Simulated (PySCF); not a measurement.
# M06-2X/STO-3G run of CH6BO2P (SMILES COB(O)P)

Aim: the vertical ionisation energy of CH6BO2P at M06-2X/STO-3G, from 2 runs. Input form: a Python script.

Program for the calculation: PySCF 2.14.0.

## 1. Starting point

The species is CH6BO2P (11 atoms), meant as a singlet with charge 0. As SMILES, `COB(O)P`. The coordinates come from a GFN2-xTB relaxation. This is one conformer, not always the lowest.

Bond lengths: C1–O2 1.413 Å, O2–B3 1.350 Å, B3–O4 1.347 Å, B3–P5 1.916 Å, C1–H6 1.089 Å, C1–H7 1.094 Å, C1–H8 1.094 Å, O4–H9 0.959 Å, P5–H10 1.380 Å, P5–H11 1.380 Å. Some angles: C1–O2–B3 124.6°, O2–B3–O4 126.5°, O2–B3–P5 115.4°, O4–B3–P5 118.0°, O2–C1–H6 107.2°, O2–C1–H7 110.7°, O2–C1–H8 111.1°, B3–O4–H9 118.0°, B3–P5–H10 96.3°, B3–P5–H11 96.1°.

## 2. The energy at M06-2X/STO-3G

The input, input.py:

```python
from pyscf import gto, dft

molecule = gto.Mole()
molecule.atom = '''
C     -0.806980     0.329010     1.553040
O      0.312560     0.080510     0.727360
B      0.280440     0.064740    -0.622220
O     -0.801110     0.266920    -1.399910
P      1.976610    -0.165150    -1.482720
H     -0.478860     0.208340     2.584710
H     -1.175760     1.348610     1.408990
H     -1.613530    -0.380800     1.346400
H     -1.637280     0.455120    -0.969370
H      1.530370    -1.014380    -2.474600
H      2.413540    -1.192930    -0.671680
'''
molecule.verbose = 3
molecule.basis = 'sto-3g'
molecule.max_memory = 1860
molecule.spin = 0
molecule.charge = 0
molecule.build()

mf = dft.RKS(molecule, xc='m06-2x')
mf.grids.level = 4
mf.conv_tol = 1e-10
mf.kernel()
if not mf.converged:
    mf = mf.newton().run(mf.mo_coeff, mf.mo_occ)

energy = mf.e_tot
print('E = %.10f Eh' % energy)
```

The run is started by

```console
$ OMP_NUM_THREADS=1 python input.py
```

What it wrote:

```text
converged SCF energy = -551.720424327494
E = -551.7204243275 Eh
```

It took 11 s on 1 thread of Arm Neoverse V1, shared host; peak memory 0.27 GiB.

## 3. The doublet cation at the same level

The input, job.py:

```python
from pyscf import gto, dft

mol = gto.M(
    atom='''
C   -0.806980   0.329010   1.553040
O    0.312560   0.080510   0.727360
B    0.280440   0.064740  -0.622220
O   -0.801110   0.266920  -1.399910
P    1.976610  -0.165150  -1.482720
H   -0.478860   0.208340   2.584710
H   -1.175760   1.348610   1.408990
H   -1.613530  -0.380800   1.346400
H   -1.637280   0.455120  -0.969370
H    1.530370  -1.014380  -2.474600
H    2.413540  -1.192930  -0.671680
''',
    verbose=4,
    spin=1,
    basis='sto-3g',
    max_memory=1860,
    charge=1,
)

ks = dft.UKS(mol)
ks.xc = 'm06-2x'
ks.conv_tol = 1e-10
ks.grids.level = 4
ks.kernel()
if not ks.converged:
    ks = ks.newton().run(ks.mo_coeff, ks.mo_occ)

e_tot = ks.e_tot
print('Final energy', e_tot)
```

The run is started by

```console
$ OMP_NUM_THREADS=1 python job.py
```

What it wrote:

```text
PySCF version 2.14.0

[... 61 lines left out ...]
WARN: HOMO -0.278638230654977 >= LUMO -0.278638230654979
[... 66 lines left out ...]
converged SCF energy = -551.466718822278  <S^2> = 0.75229351  2S+1 = 2.0022922
Final energy -551.4667188222782
```

Wall time 27 s (1 thread of Arm Neoverse V1, shared host); peak memory 0.3 GiB.

## 4. Summary of results

At M06-2X/STO-3G:

```
                                          quantity          value
                     singlet CH6BO2P: total energy  -551.72042 Eh
                    singlet CH6BO2P: dipole moment         3.24 D
                      singlet CH6BO2P: HOMO energy       -5.00 eV
                      singlet CH6BO2P: LUMO energy        6.03 eV
                    singlet CH6BO2P: HOMO–LUMO gap       11.03 eV
                      doublet cation: total energy  -551.46672 Eh
doublet cation: HOMO energy (highest over α and β)      -12.40 eV
 doublet cation: LUMO energy (lowest over α and β)       -8.35 eV
                              doublet cation: ⟨S²⟩          0.752
vertical ionisation energy (to the doublet cation)       6.904 eV
```

The vertical ionisation energy comes to 6.90 eV (666 kJ/mol). The negative HOMO energy of the first species, 5.00 eV, lies 1.91 eV below that difference. In a minimal basis such a difference can be off by several eV, whatever the method. Mulliken charges (singlet CH6BO2P) run from -0.33 on O4 to +0.23 on B3.
